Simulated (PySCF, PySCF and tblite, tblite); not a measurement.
**C₃H₇AsO₂: a scan of pyramidal angle**

How do energy and shieldings of C₃H₇AsO₂ (`COC(=O)C[AsH2]`) change along pyramidal angle?

Programs: PySCF 2.14.0 with density-fitted response routines of our own, and tblite 0.8.0. All values are computed, except where a source is named. Atoms count from 0 throughout.

## 1. The starting structure

13 atoms, charge 0, multiplicity 1; geometry from: force field or distance geometry start.

Bonds of the start (Å): As5–H11 1.57, As5–H12 1.55, C0–H6 1.12, C0–H7 1.12, C0–H8 1.11, C0–O1 1.43, C2–C4 1.50, C2–O3 1.27, C4–As5 1.97, C4–H10 1.10, C4–H9 1.11, O1–C2 1.38.

## 2. GFN2-xTB relaxation, start minimum

The job: settings as JSON, then the geometry in Å.

```
{"job": {"xc": "GFN2-xTB", "basis": "xTB", "kind": "relax"}, "charge": 0, "multiplicity": 1}
C      2.346400     0.807700     0.263400
O      1.071900     0.288400     0.649000
C      0.223000    -0.356500    -0.234200
O      0.520200    -0.461800    -1.463900
C     -1.106200    -0.857200     0.252200
As    -2.448200     0.585300     0.126800
H      2.197700     1.597000    -0.514200
H      2.842300     1.267400     1.150500
H      2.985900    -0.005000    -0.134400
H     -1.440000    -1.719400    -0.367300
H     -1.019700    -1.187700     1.299100
H     -3.628100    -0.413600     0.371000
H     -2.549400     0.455900    -1.415800
```

The run is started by

```sh
$ OMP_NUM_THREADS=1 python ens_run.py task.json out
```

The driver reads the study from task.json and runs its stages one after another.

Log:

```text
step      E/eV     max force
  0    -557.13909    4.140
  1    -557.27016    4.462
  2    -557.39952    0.693
  3    -557.43522    0.561
  4    -557.49732    0.600
  5    -557.51357    0.539
  6    -557.54736    0.290
  7    -557.55542    0.248
  8    -557.56571    0.220
  9    -557.57072    0.166
 10    -557.57541    0.183
 11    -557.57884    0.154
 12    -557.58292    0.190
 13    -557.58633    0.158
 14    -557.58829    0.107
 15    -557.58911    0.059
 16    -557.58959    0.060
 17    -557.59012    0.068
 18    -557.59076    0.086
 19    -557.59143    0.093
 20    -557.59210    0.080
 21    -557.59281    0.088
 22    -557.59364    0.089
 23    -557.59452    0.088
 24    -557.59534    0.064
 25    -557.59605    0.065
 26    -557.59665    0.064
 27    -557.59715    0.058
 28    -557.59758    0.056
 29    -557.59800    0.052
 30    -557.59842    0.054
 31    -557.59882    0.064
 32    -557.59916    0.063
 33    -557.59946    0.055
 34    -557.59979    0.049
 35    -557.60018    0.058
 36    -557.60058    0.062
 37    -557.60089    0.051
 38    -557.60108    0.030
 39    -557.60122    0.031
 40    -557.60140    0.049
 41    -557.60164    0.070
 42    -557.60195    0.072
 43    -557.60224    0.047
 44    -557.60244    0.038
 45    -557.60257    0.029
 46    -557.60268    0.037
 47    -557.60277    0.030
 48    -557.60285    0.024
 49    -557.60294    0.029
 50    -557.60306    0.042
 51    -557.60324    0.050
 52    -557.60354    0.056
 53    -557.60397    0.077
 54    -557.60457    0.096
 55    -557.60536    0.115
 56    -557.60641    0.119
 57    -557.60780    0.138
 58    -557.60954    0.156
 59    -557.61165    0.138
 60    -557.60078    1.205
 61    -557.61393    0.102
 62    -557.61490    0.078
 63    -557.61480    0.545
 64    -557.61695    0.051
 65    -557.61760    0.086
 66    -557.61723    0.616
 67    -557.61934    0.096
 68    -557.62014    0.117
 69    -557.61873    0.759
 70    -557.62245    0.039
 71    -557.62324    0.047
 72    -557.62125    0.700
 73    -557.62418    0.041
 74    -557.62461    0.064
 75    -557.62384    0.421
 76    -557.62530    0.084
 77    -557.62556    0.089
 78    -557.62593    0.215
 79    -557.62627    0.072
 80    -557.62649    0.027
 81    -557.62685    0.030
 82    -557.62707    0.038
 83    -557.62733    0.033
 84    -557.62759    0.028
 85    -557.62776    0.063
 86    -557.62787    0.036
 87    -557.62797    0.026
 88    -557.62813    0.057
 89    -557.62825    0.053
 90    -557.62841    0.034
 91    -557.62853    0.023
 92    -557.62861    0.017
 93    -557.62867    0.016
 94    -557.62871    0.035
 95    -557.62871    0.042
 96    -557.62875    0.010
 97    -557.62876    0.009
 98    -557.62879    0.010
 99    -557.62882    0.010
100    -557.62887    0.012
101    -557.62892    0.013
102    -557.62895    0.011
103    -557.62897    0.010
104    -557.62899    0.008
105    -557.62901    0.009
106    -557.62903    0.008
107    -557.62904    0.010
108    -557.62906    0.012
109    -557.62908    0.015
110    -557.62912    0.022
111    -557.62919    0.027
112    -557.62927    0.030
113    -557.62937    0.031
114    -557.62946    0.022
115    -557.62952    0.020
116    -557.62957    0.016
117    -557.62963    0.017
118    -557.62964    0.061
119    -557.62969    0.013
120    -557.62971    0.010
121    -557.62972    0.012
122    -557.62974    0.017
123    -557.62976    0.015
124    -557.62977    0.010
125    -557.62978    0.007
126    -557.62979    0.004
127    -557.62979    0.003
128    -557.62980    0.006
129    -557.62980    0.009
130    -557.62980    0.011
131    -557.62981    0.011
132    -557.62981    0.007
133    -557.62982    0.006
134    -557.62982    0.005
135    -557.62982    0.005
136    -557.62983    0.008
137    -557.62984    0.011
138    -557.62985    0.011
139    -557.62985    0.014
140    -557.62987    0.006
141    -557.62987    0.007
142    -557.62988    0.009
143    -557.62989    0.009
144    -557.62990    0.011
145    -557.62990    0.006
146    -557.62990    0.023
147    -557.62991    0.007
148    -557.62991    0.005
149    -557.62992    0.005
150    -557.62993    0.007
151    -557.62995    0.012
152    -557.62998    0.019
153    -557.63001    0.025
154    -557.62990    0.171
155    -557.63010    0.062
156    -557.63015    0.025
157    -557.63015    0.060
158    -557.63038    0.015
159    -557.63063    0.023
160    -557.61440    0.646
161    -557.63081    0.043
162    -557.63094    0.045
163    -557.62777    0.621
164    -557.63119    0.112
165    -557.63138    0.099
166    -557.62341    0.865
167    -557.63154    0.078
168    -557.63168    0.061
169    -557.62341    0.872
170    -557.63183    0.040
171    -557.63194    0.033
172    -557.63153    0.309
173    -557.63217    0.047
174    -557.63226    0.063
175    -557.63236    0.143
176    -557.63244    0.123
177    -557.63321    0.021
178    -557.63363    0.045
179    -557.63375    0.111
180    -557.63389    0.050
181    -557.63410    0.037
182    -557.63405    0.101
183    -557.63439    0.054
184    -557.63447    0.075
185    -557.63462    0.102
186    -557.63470    0.092
187    -557.63486    0.050
188    -557.63497    0.030
189    -557.63513    0.041
190    -557.63523    0.037
191    -557.63525    0.041
192    -557.63532    0.021
193    -557.63537    0.014
194    -557.63543    0.021
195    -557.63545    0.017
196    -557.63547    0.020
197    -557.63550    0.011
198    -557.63552    0.013
199    -557.63553    0.014
200    -557.63553    0.011
201    -557.63553    0.013
202    -557.63554    0.012
203    -557.63554    0.013
204    -557.63554    0.012
205    -557.63554    0.013
206    -557.63554    0.012
207    -557.63555    0.012
208    -557.63555    0.012
209    -557.63555    0.011
210    -557.63555    0.009
211    -557.63556    0.009
212    -557.63556    0.008
213    -557.63556    0.007
214    -557.63556    0.008
215    -557.63557    0.007
216    -557.63557    0.007
217    -557.63558    0.007
218    -557.63559    0.008
219    -557.63560    0.007
220    -557.63560    0.007
221    -557.63561    0.006
222    -557.63561    0.006
223    -557.63562    0.008
224    -557.63562    0.009
225    -557.63563    0.009
226    -557.63564    0.010
227    -557.63564    0.008
228    -557.63565    0.005
229    -557.63565    0.005
230    -557.63566    0.005
231    -557.63566    0.006
232    -557.63567    0.006
233    -557.63567    0.004
234    -557.63567    0.003
235    -557.63567    0.004
236    -557.63568    0.003
```

Gain 0.497 eV; displacement 0.66 Å root mean square.

## 3. Relaxed scan, pyramidal angle

The job: settings as JSON, then the geometry in Å.

```
{"job": {"xc": "GFN2-xTB", "basis": "xTB", "coordinate": [["t", [12, 4, 11, 5], 0.3333333333333333], ["t", [4, 11, 12, 5], 0.3333333333333333], ["t", [11, 12, 4, 5], 0.3333333333333333]], "kind": "drive"}, "charge": 0, "multiplicity": 1}
C      2.022153     0.929610     0.163009
O      0.705194     0.448986     0.387455
C      0.329214    -0.628092    -0.329974
O      1.027296    -1.139333    -1.162536
C     -1.050214    -1.053200     0.060228
As    -2.050422     0.555214     0.655988
H      2.187019     1.093649    -0.903738
H      2.105534     1.863286     0.712313
H      2.753113     0.204481     0.527312
H     -1.516126    -1.592785    -0.765475
H     -0.965055    -1.740043     0.907155
H     -3.402409    -0.082835     0.452133
H     -2.149685     1.141548    -0.721598
```

Log:

```text
point  coordinate     E/eV
  0    -53.300     -557.63564
  1    -43.200     -557.37448
  2    -27.700     -556.45722
  3     -7.500     -555.17154
  4     27.700     -556.43142
  5     43.300     -557.36418
  6     53.300     -557.62746
  7     60.200     -557.41811
```

The highest point is number 3, 56.8 kcal/mol above the first.

## 4. Relaxed scan, pyramidal angle

job is that of step 3.

Log:

```text
point  coordinate     E/eV
  0    -60.200     -557.42302
```

## 5. Shieldings, coordinate held at 60.2: BHandHLYP/pcSseg-1

The job: settings as JSON, then the geometry in Å.

```
{"job": {"kind": "nmr", "xc": "BHandHLYP", "basis": "pcSseg-1", "every": 1, "pop": false}, "charge": 0, "multiplicity": 1}
C      1.993327     1.009643    -0.201399
O      0.639321     0.582384    -0.262457
C      0.370279    -0.708166     0.020466
O      1.208139    -1.504858     0.345721
C     -1.093650    -0.978743    -0.140523
As    -2.110919     0.760917    -0.235759
H      2.221868     1.540036    -1.124925
H      2.114916     1.679418     0.650378
H      2.644789     0.140726    -0.086582
H     -1.219194    -1.545863    -1.068364
H     -1.438374    -1.613434     0.675285
H     -3.301509    -0.100519     0.128073
H     -2.023351     0.724132     1.265702
```

Log:

```text
coarse grid: 50536 points
cycle   1  E = -2504.2523199792  dE =  7.286e-02  |g| = 1.000e+00  |ddm| = 3.210e+00
cycle   2  E = -2504.1584160203  dE =  9.390e-02  |g| = 1.196e+00  |ddm| = 1.272e+00
cycle   3  E = -2504.3897828321  dE = -2.314e-01  |g| = 2.007e-01  |ddm| = 8.673e-01
cycle   4  E = -2504.3959060317  dE = -6.123e-03  |g| = 7.858e-02  |ddm| = 1.562e-01
cycle   5  E = -2504.3969061429  dE = -1.000e-03  |g| = 1.482e-02  |ddm| = 4.986e-02
cycle   6  E = -2504.3969424267  dE = -3.628e-05  |g| = 4.732e-03  |ddm| = 1.188e-02
cycle   7  E = -2504.3969468601  dE = -4.433e-06  |g| = 1.310e-03  |ddm| = 5.257e-03
final grid: 106720 points
cycle   8  E = -2504.3969321951  dE = -1.930e-07  |g| = 1.351e-03  |ddm| = 2.748e-03
cycle   9  E = -2504.3969320385  dE =  1.566e-07  |g| = 1.737e-03  |ddm| = 2.331e-03
cycle  10  E = -2504.3969326347  dE = -5.963e-07  |g| = 1.733e-04  |ddm| = 1.233e-03
cycle  11  E = -2504.3969326419  dE = -7.192e-09  |g| = 8.271e-05  |ddm| = 1.807e-04
cycle  12  E = -2504.3969326438  dE = -1.832e-09  |g| = 2.494e-05  |ddm| = 1.164e-04
cycle  13  E = -2504.3969326439  dE = -1.610e-10  |g| = 7.774e-06  |ddm| = 3.453e-05
converged SCF energy = -2504.3969326439

GIAO shielding tensors (ppm)
atom      isotropic    diamagn.    paramagn.     s11        s22        s33       span
  0 C      136.241     242.289    -106.049    100.263    124.232    184.226     83.963
  1 O      152.511     404.236    -251.725    -25.156    229.744    252.945    278.101
  2 C        6.274     249.652    -243.378   -104.993     47.917     75.898    180.891
  3 O      -93.461     402.090    -495.552   -383.256   -231.060    333.931    717.187
  4 C      159.058     251.655     -92.597    129.236    159.343    188.596     59.360
  5 As    1911.332    2873.165    -961.832   1744.432   1868.784   2120.782    376.350
  6 H       28.463      28.390       0.073     23.717     26.676     34.996     11.279
  7 H       28.522      28.824      -0.302     23.689     26.681     35.195     11.506
  8 H       26.590      28.896      -2.306     22.425     26.327     31.017      8.592
  9 H       29.420      29.768      -0.348     24.614     28.187     35.459     10.845
 10 H       28.943      30.834      -1.891     22.466     28.638     35.725     13.259
 11 H       29.289      28.326       0.963     21.346     24.816     41.706     20.361
 12 H       29.104      29.555      -0.450     21.791     25.235     40.285     18.494
```

It took 21 s on 1 thread of INTEL XEON PLATINUM 8581C at 2.10GHz, shared host; peak memory 0.81 GiB.

This run: HOMO -9.13 eV, LUMO 1.06 eV; dipole 1.55 D.

Orbitals, density, ELF and potential are computed afterwards from the orbital file.

Frontier orbitals at BHandHLYP/pcSseg-1, with the share of their density that lies nearest to each atom:

```tsv
orbital	energy (eV)	lies on
HOMO	-9.13	As5 56 %; C4 13 %; O3 9 %
LUMO	1.06	As5 37 %; H12 18 %; H9, H10 about 10 % each
```

ELF in a plane through or near 6 of the atoms.

Values, 10 rows by 14 columns:
```
0.00 0.00 0.00 0.00 0.00 0.00 0.00 0.00 0.00 0.00 0.00 0.00 0.00 0.00
0.00 0.00 0.00 0.00 0.00 0.00 0.00 0.01 0.12 0.11 0.02 0.00 0.00 0.00
0.00 0.00 0.00 0.00 0.02 0.00 0.00 0.16 0.70 0.58 0.16 0.04 0.00 0.00
0.00 0.00 0.01 0.14 0.51 0.06 0.48 0.05 0.38 0.36 0.65 0.97 0.47 0.00
0.00 0.00 0.01 0.29 0.28 0.74 0.80 0.28 0.45 0.19 0.92 1.00 0.78 0.00
0.00 0.00 0.02 0.78 0.91 0.44 0.86 0.47 0.51 0.70 0.08 0.55 0.08 0.00
0.00 0.00 0.03 0.98 0.87 0.09 0.63 0.42 0.45 0.75 0.20 0.00 0.00 0.00
0.00 0.00 0.00 0.04 0.02 0.68 0.74 0.32 0.07 0.17 0.05 0.00 0.00 0.00
0.00 0.00 0.00 0.00 0.00 0.12 0.33 0.17 0.00 0.00 0.00 0.00 0.00 0.00
0.00 0.00 0.00 0.00 0.00 0.00 0.00 0.00 0.00 0.00 0.00 0.00 0.00 0.00
```
The map spans 11.6 Å across and 8.7 Å up, centred on the molecule. Atoms in the plane (x, y in Å): C0 (-2.2, 0.4), O1 (-0.8, 0.3), C2 (-0.1, -0.8), C4 (1.3, -0.6), H8 (-2.6, -0.6), H11 (3.2, 0.8).

On the surface of density 0.002 e/bohr³ the electrostatic potential runs from -1.70 V near O3 to 1.00 V near H9.

## 6. Shieldings, coordinate held at -7.5: BHandHLYP/pcSseg-1

The job: settings as JSON, then the geometry in Å.

```
{"job": {"kind": "nmr", "xc": "BHandHLYP", "basis": "pcSseg-1", "every": 1, "pop": false}, "charge": 0, "multiplicity": 1}
C      2.032260     0.884316     0.038065
O      0.915721     0.174242     0.546552
C      0.272729    -0.640045    -0.329004
O      0.579168    -0.739335    -1.493716
C     -0.929346    -1.235274     0.304894
As    -2.273241     0.190398     0.090009
H      1.836133     1.220576    -0.982267
H      2.191703     1.733215     0.698954
H      2.914281     0.240037     0.034236
H     -1.295601    -2.109250    -0.228855
H     -0.815365    -1.405257     1.373576
H     -3.066148     0.358013    -1.132541
H     -2.347311     1.330507     1.011881
```

Log:

```text
coarse grid: 50536 points
cycle   1  E = -2504.1858239431  dE =  1.822e-01  |g| = 1.022e+00  |ddm| = 3.262e+00
cycle   2  E = -2504.0743328411  dE =  1.115e-01  |g| = 1.256e+00  |ddm| = 1.302e+00
cycle   3  E = -2504.3343304087  dE = -2.600e-01  |g| = 1.994e-01  |ddm| = 8.738e-01
cycle   4  E = -2504.3402709718  dE = -5.941e-03  |g| = 8.168e-02  |ddm| = 1.532e-01
cycle   5  E = -2504.3413491440  dE = -1.078e-03  |g| = 1.443e-02  |ddm| = 5.121e-02
cycle   6  E = -2504.3413891480  dE = -4.000e-05  |g| = 4.669e-03  |ddm| = 1.392e-02
cycle   7  E = -2504.3413941254  dE = -4.977e-06  |g| = 1.337e-03  |ddm| = 6.417e-03
final grid: 106720 points
cycle   8  E = -2504.3414005251  dE = -4.343e-07  |g| = 1.331e-03  |ddm| = 3.296e-03
cycle   9  E = -2504.3414004266  dE =  9.856e-08  |g| = 1.698e-03  |ddm| = 2.217e-03
cycle  10  E = -2504.3414009413  dE = -5.147e-07  |g| = 1.934e-04  |ddm| = 1.092e-03
cycle  11  E = -2504.3414009521  dE = -1.078e-08  |g| = 1.013e-04  |ddm| = 2.905e-04
cycle  12  E = -2504.3414009571  dE = -5.013e-09  |g| = 2.500e-05  |ddm| = 3.723e-04
cycle  13  E = -2504.3414009573  dE = -1.864e-10  |g| = 8.076e-06  |ddm| = 5.709e-05
converged SCF energy = -2504.3414009573

GIAO shielding tensors (ppm)
atom      isotropic    diamagn.    paramagn.     s11        s22        s33       span
  0 C      134.038     242.820    -108.783    103.427    119.413    179.274     75.847
  1 O      167.958     403.527    -235.569     -5.975    231.023    278.826    284.800
  2 C        0.552     250.827    -250.275   -111.867     37.597     75.926    187.794
  3 O      -84.841     403.520    -488.360   -337.765   -230.663    313.906    651.672
  4 C      161.011     248.281     -87.271    137.777    167.261    177.994     40.217
  5 As    1745.239    2875.727   -1130.488   1434.231   1666.161   2135.324    701.093
  6 H       27.277      29.748      -2.472     23.778     25.971     32.081      8.302
  7 H       28.267      29.099      -0.832     24.223     26.624     33.954      9.731
  8 H       28.412      28.530      -0.119     23.978     25.996     35.262     11.284
  9 H       29.078      28.672       0.405     23.794     27.014     36.425     12.631
 10 H       28.913      29.454      -0.541     24.265     26.923     35.552     11.287
 11 H       26.506      28.675      -2.169     19.602     21.389     38.527     18.925
 12 H       26.677      29.083      -2.406     19.550     22.086     38.394     18.844
```

Run time: 16 s. Hardware: 1 thread of INTEL XEON PLATINUM 8581C at 2.10GHz, shared host; peak memory 0.83 GiB.

In short: HOMO -6.29 eV, LUMO 0.00 eV; dipole 1.76 D.

## 7. Shieldings, coordinate held at -60.2: BHandHLYP/pcSseg-1

The job: settings as JSON, then the geometry in Å.

```
{"job": {"kind": "nmr", "xc": "BHandHLYP", "basis": "pcSseg-1", "every": 1, "pop": false}, "charge": 0, "multiplicity": 1}
C      2.038721     0.926877     0.158863
O      0.714510     0.472143     0.394467
C      0.319822    -0.606080    -0.314315
O      1.015756    -1.137785    -1.135920
C     -1.069077    -1.000120     0.072133
As    -2.049718     0.632438     0.743285
H      2.198006     1.078145    -0.910682
H      2.144742     1.863459     0.699326
H      2.760077     0.191655     0.522241
H     -1.567663    -1.472242    -0.772608
H     -0.988832    -1.740755     0.873401
H     -3.290245    -0.148247     0.364524
H     -2.194831     0.961790    -0.717673
```

Log:

```text
coarse grid: 50536 points
cycle   1  E = -2504.2532201873  dE =  7.305e-02  |g| = 1.002e+00  |ddm| = 3.201e+00
cycle   2  E = -2504.1603022109  dE =  9.292e-02  |g| = 1.197e+00  |ddm| = 1.244e+00
cycle   3  E = -2504.3917718998  dE = -2.315e-01  |g| = 1.968e-01  |ddm| = 8.387e-01
cycle   4  E = -2504.3976531769  dE = -5.881e-03  |g| = 7.803e-02  |ddm| = 1.519e-01
cycle   5  E = -2504.3986401308  dE = -9.870e-04  |g| = 1.466e-02  |ddm| = 4.985e-02
cycle   6  E = -2504.3986758538  dE = -3.572e-05  |g| = 4.766e-03  |ddm| = 1.167e-02
cycle   7  E = -2504.3986803135  dE = -4.460e-06  |g| = 1.311e-03  |ddm| = 5.203e-03
final grid: 106720 points
cycle   8  E = -2504.3987049323  dE = -1.807e-07  |g| = 1.351e-03  |ddm| = 2.775e-03
cycle   9  E = -2504.3987047654  dE =  1.669e-07  |g| = 1.750e-03  |ddm| = 2.284e-03
cycle  10  E = -2504.3987053686  dE = -6.032e-07  |g| = 1.686e-04  |ddm| = 1.215e-03
cycle  11  E = -2504.3987053754  dE = -6.825e-09  |g| = 8.236e-05  |ddm| = 1.764e-04
cycle  12  E = -2504.3987053772  dE = -1.762e-09  |g| = 2.455e-05  |ddm| = 1.119e-04
cycle  13  E = -2504.3987053774  dE = -1.569e-10  |g| = 7.344e-06  |ddm| = 3.194e-05
converged SCF energy = -2504.3987053774

GIAO shielding tensors (ppm)
atom      isotropic    diamagn.    paramagn.     s11        s22        s33       span
  0 C      133.275     241.793    -108.518    104.137    117.326    178.362     74.226
  1 O      152.042     404.033    -251.991    -28.803    224.434    260.494    289.297
  2 C        4.031     250.230    -246.199   -105.134     42.622     74.604    179.737
  3 O     -112.673     402.777    -515.450   -403.530   -253.469    318.978    722.508
  4 C      159.642     250.777     -91.135    131.666    158.450    188.811     57.146
  5 As    1903.896    2873.363    -969.467   1737.113   1849.096   2125.479    388.366
  6 H       27.812      29.106      -1.294     24.138     25.602     33.697      9.560
  7 H       28.201      28.525      -0.324     23.994     26.793     33.815      9.821
  8 H       28.239      28.510      -0.271     24.094     25.724     34.900     10.806
  9 H       29.134      30.840      -1.705     22.728     28.665     36.011     13.282
 10 H       29.429      29.767      -0.338     25.187     27.787     35.313     10.127
 11 H       29.184      28.311       0.872     21.244     24.726     41.582     20.338
 12 H       29.131      29.527      -0.396     21.754     25.404     40.235     18.481
```

It took 16 s on 1 thread of INTEL XEON PLATINUM 8581C at 2.10GHz, shared host; peak memory 0.83 GiB.

In short: HOMO -9.16 eV, LUMO 1.01 eV; dipole 1.60 D.

(Continued in part 2 of 3.)

Hardware used for the timed runs behind this: one thread of Intel Xeon Platinum 8581C. The machines were shared with other jobs.
